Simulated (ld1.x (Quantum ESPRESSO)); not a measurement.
# Pseudopotential generation for caesium: ultrasoft, PBE

Task: generate the file, and judge it by its errors in other configurations, its logarithmic derivatives, its ghosts and its cutoff.

Method: ld1.x (Quantum ESPRESSO) 7.5, PBE, scalar-relativistic.

**1. Starting point**

Typed settings, in words:

```
element                 : caesium (Cs, Z = 55)
type                    : ultrasoft
frozen core             : [Kr] 4d10
valence charge          : 9
reference configuration : 5s2 5p6 5d0 6s0 6p1
partial waves           : 5s (bound): rcut 2.50, rcutus 3.25 bohr; 6s (bound, empty): rcut 2.50, rcutus 3.25 bohr; 5p (bound): rcut 2.75, rcutus 3.20 bohr; 6p (bound): rcut 2.75, rcutus 3.20 bohr; 5d (bound, empty): rcut 2.90, rcutus 3.30 bohr; 5d channel at 0.7 Ry: rcut 2.90, rcutus 3.30 bohr; 4f channel at -0.1 Ry: rcut 2.55, rcutus 3.25 bohr
local potential         : all-electron potential smoothed inside 2.75 bohr (lloc = -2)
core correction         : not asked for
augmentation charge     : PSQ, inside the norm-conserving radii
```

**2. Generating the potential**

Cs.in

```
 &input
   title='Cs', zed=55., rel=1, dft='PBE', iswitch=3,
   config='[Xe] 4f-2 5d0 6s0 6p1',
   nld=4, rlderiv=3.60, eminld=-4.0, emaxld=5.0, deld=0.02
 /
 &inputp
   pseudotype=3, tm=.true., lloc=-2, rcloc=2.75,
   nlcc=.false.,
   which_augfun='PSQ', rmatch_augfun_nc=.true.,
   file_pseudopw='Cs.UPF', file_wfcaegen='ae.wfc', file_wfcncgen='nc.wfc', file_beta='beta', file_chi='chi', file_wfcusgen='us.wfc'
 /
7
5S  1  0   2.00   0.00  2.50  3.25  0.0
6S  2  0   0.00   0.00  2.50  3.25  0.0
5P  2  1   6.00   0.00  2.75  3.20  0.0
6P  3  1   1.00   0.00  2.75  3.20  0.0
5D  3  2   0.00   0.00  2.90  3.30  0.0
5D  3  2   0.00   0.70  2.90  3.30  0.0
4F  4  3  -2.00  -0.10  2.55  3.25  0.0
 &test
   configts(1)='5s2 5p6 5d0 6s0 6p1'
 /
```

The run is started by

```
$ ld1.x < Cs.in > Cs.out
```

The output, Cs.out (without the banner and most projector matrices):

```text
     Program LD1 v.7.5

     !!!!!!!!!!!!!!!!!!! WARNING !!!!!!!!!!!!!!!!!!!!!!!
     Message from routine ld1_readin:
     US requires at least two energies per channel 4F
     !!!!!!!!!!!!!!!!!!!!!!!!!!!!!!!!!!!!!!!!!!!!!!!!!!!
     --------------------------- All-electron run ----------------------------

     Cs
     scalar relativistic calculation

     atomic number is 55.00
     dft =PBE   lsd =0 sic =0 latt =0  beta=0.20 tr2=1.0E-14
     Exchange-correlation= PBE
                           (   1   4   3   4   0   0   0)
     mesh =1251 r(mesh) = 101.25750 a.u. xmin = -7.00 dx = 0.01250
     1 Ry =  13.60569312 eV, c = 137.03599908

     n l     nl                  e(Ry)          e(Ha)          e(eV)
     1 0     1S 1( 2.00)     -2631.3567     -1315.6783    -35801.4316
     2 0     2S 1( 2.00)      -412.8328      -206.4164     -5616.8765
     2 1     2P 1( 6.00)      -370.3273      -185.1637     -5038.5598
     3 0     3S 1( 2.00)       -85.9000       -42.9500     -1168.7287
     3 1     3P 1( 6.00)       -72.2233       -36.1117      -982.6483
     4 0     4S 1( 2.00)       -16.2848        -8.1424      -221.5664
     4 1     4P 1( 6.00)       -11.9130        -5.9565      -162.0843
     3 2     3D 1(10.00)       -52.1552       -26.0776      -709.6072
     5 0     5S 1( 2.00)        -2.0575        -1.0287       -27.9931
     5 1     5P 1( 6.00)        -1.0839        -0.5419       -14.7470
     4 2     4D 1(10.00)        -5.5506        -2.7753       -75.5201
     5 2     5D 1( 0.00)        -0.0814        -0.0407        -1.1070
     6 0     6S 1( 0.00)        -0.1984        -0.0992        -2.6995
     6 1     6P 1( 1.00)        -0.0952        -0.0476        -1.2955

     final scf error:  3.5E-15 reached in  24 iterations

     Etot =  -15573.766826 Ry,   -7786.883413 Ha, -211891.892202 eV

     Ekin =   16409.232064 Ry,    8204.616032 Ha,  223258.975844 eV
     Encl =  -37682.897909 Ry,  -18841.448955 Ha, -512701.944938 eV
     Eh   =    6083.827462 Ry,    3041.913731 Ha,   82774.689465 eV
     Exc  =    -383.928443 Ry,    -191.964221 Ha,   -5223.612573 eV

     normalization and overlap integrals

     s(1S/1S) =  1.000000  <r> =   0.0261  <r2> =    0.0009  r(max) =   0.0169
     s(2S/2S) =  1.000000  <r> =   0.1121  <r2> =    0.0148  r(max) =   0.0947
     s(2P/2P) =  1.000000  <r> =   0.0982  <r2> =    0.0118  r(max) =   0.0765
     s(3S/3S) =  1.000000  <r> =   0.2990  <r2> =    0.1022  r(max) =   0.2739
     s(3P/3P) =  1.000000  <r> =   0.2970  <r2> =    0.1023  r(max) =   0.2672
     s(4S/4S) =  1.000000  <r> =   0.6947  <r2> =    0.5447  r(max) =   0.6409
     s(4P/4P) =  1.000000  <r> =   0.7394  <r2> =    0.6221  r(max) =   0.6738
     s(3D/3D) =  1.000000  <r> =   0.2736  <r2> =    0.0884  r(max) =   0.2215
     s(5S/5S) =  1.000000  <r> =   1.7396  <r2> =    3.4109  r(max) =   1.5375
     s(5P/5P) =  1.000000  <r> =   2.0771  <r2> =    4.9192  r(max) =   1.7863
     s(4D/4D) =  1.000000  <r> =   0.8366  <r2> =    0.8151  r(max) =   0.7172
     s(5D/5D) =  1.000000  <r> =   5.2488  <r2> =   35.2405  r(max) =   3.0577
     s(6S/6S) =  1.000000  <r> =   5.5986  <r2> =   35.8041  r(max) =   4.5616
     s(6P/6P) =  1.000000  <r> =   7.7589  <r2> =   67.9350  r(max) =   6.8051

     ------------------------ End of All-electron run ------------------------

     --------------------- Generating US pseudopotential ---------------------

      Generating local potential from pseudized AE potential:
      Matching radius rcloc =   2.7500
      Enforcing V''(0)=0 (lloc=-2)

      Local pseudo, rcloc= 2.767 Estimated cut-off energy=     4.17 Ry
      Wfc-us  5S rcutus= 3.214  Estimated cut-off energy=     5.51 Ry
      Wfc-us  6S rcutus= 3.214  Estimated cut-off energy=    11.25 Ry
      Wfc-us  5P rcutus= 3.214  Estimated cut-off energy=     8.21 Ry
      Wfc-us  6P rcutus= 3.214  Estimated cut-off energy=    15.05 Ry
      Wfc-us  5D rcutus= 3.296  Estimated cut-off energy=    10.25 Ry
      Wfc-us  5D rcutus= 3.296  Estimated cut-off energy=    13.80 Ry
      Wfc-us  4F rcutus= 3.214  Estimated cut-off energy=    13.69 Ry

     Q pseudized with Bessel functions
     Expected ecutrho=     107.3915 due to l1=  3   l2=  3

     ------------------- End of pseudopotential generation -------------------

     [... the all-electron block is printed once more ...]


     Computing logarithmic derivative in   3.61986
     Computing logarithmic derivative in   3.61986
     Computing the partial wave expansion
     R is outside the sphere for l=    0 j= 0.00
     R is outside the sphere for l=    0 j= 0.00
     R is outside the sphere for l=    1 j= 0.00
     R is outside the sphere for l=    1 j= 0.00
     R is outside the sphere for l=    2 j= 0.00
     R is outside the sphere for l=    2 j= 0.00
     R is outside the sphere for l=    3 j= 0.00

     ---------------------- Testing the pseudopotential ----------------------

     Cs
     scalar relativistic calculation

     atomic number is 55.00   valence charge is  9.00
     dft =PBE   lsd =0 sic =0 latt =0  beta=0.20 tr2=1.0E-14
     mesh =1251 r(mesh) = 101.25750 xmin = -7.00 dx = 0.01250

     n l     nl             e AE (Ry)        e PS (Ry)    De AE-PS (Ry)
     1 0     5S   1( 2.00)       -2.05745       -2.05745       -0.00000
     2 1     5P   1( 6.00)       -1.08389       -1.08388       -0.00000
     3 2     5D   1( 0.00)       -0.08136       -0.08136       -0.00000
     2 0     6S   1( 0.00)       -0.19841       -0.19841       -0.00000
     3 1     6P   1( 1.00)       -0.09521       -0.09521       -0.00000

     eps = 9.8E-16  iter =  4

     Etot =  -15573.766826 Ry,   -7786.883413 Ha, -211891.892202 eV
     Etotps =   -41.181929 Ry,     -20.590965 Ha,    -560.308688 eV

     Ekin =       9.155726 Ry,       4.577863 Ha,     124.570004 eV
     Encl =     -74.023702 Ry,     -37.011851 Ha,   -1007.143767 eV
     Ehrt =      32.295760 Ry,      16.147880 Ha,     439.406198 eV
     Ecxc =      -6.144575 Ry,      -3.072287 Ha,     -83.601196 eV
     Epseu=      -2.465139 Ry,      -1.232570 Ha,     -33.539928 eV

     ---------------------- End of pseudopotential test ----------------------
```

Wall time 2.2 s (1 thread of Neoverse-V1, shared host). This counts the later configuration tests of the new file too.

Partial waves on a coarse radial grid (AE all-electron, PS pseudo):

```csv
r (bohr),5s AE,5s PS,6p AE,6p PS
0.165,0.1920,0.1616,-0.0404,-0.0099
0.330,0.0381,0.3167,-0.0071,-0.0380
0.495,-0.4369,0.4593,0.0731,-0.0801
0.660,-0.3659,0.5839,0.0722,-0.1298
0.825,0.0018,0.6864,0.0193,-0.1800
0.990,0.3841,0.7636,-0.0440,-0.2234
1.155,0.6640,0.8141,-0.0960,-0.2543
1.320,0.8248,0.8377,-0.1297,-0.2687
1.485,0.8876,0.8358,-0.1453,-0.2656
1.650,0.8807,0.8109,-0.1453,-0.2459
1.815,0.8293,0.7668,-0.1332,-0.2129
1.980,0.7532,0.7078,-0.1123,-0.1709
2.145,0.6664,0.6386,-0.0854,-0.1245
2.310,0.5781,0.5640,-0.0547,-0.0777
2.475,0.4940,0.4885,-0.0220,-0.0334
2.640,0.4172,0.4159,0.0113,0.0070
2.805,0.3490,0.3490,0.0444,0.0434
2.970,0.2898,0.2899,0.0766,0.0765
3.135,0.2392,0.2392,0.1075,0.1075
3.300,0.1965,0.1965,0.1368,0.1368
3.465,0.1607,0.1607,0.1643,0.1643
3.630,0.1311,0.1311,0.1900,0.1900
3.795,0.1066,0.1066,0.2138,0.2138
3.960,0.0864,0.0864,0.2358,0.2358
4.125,0.0699,0.0699,0.2559,0.2559
4.290,0.0564,0.0564,0.2742,0.2742
```

(Continued in part 2 of 2.)
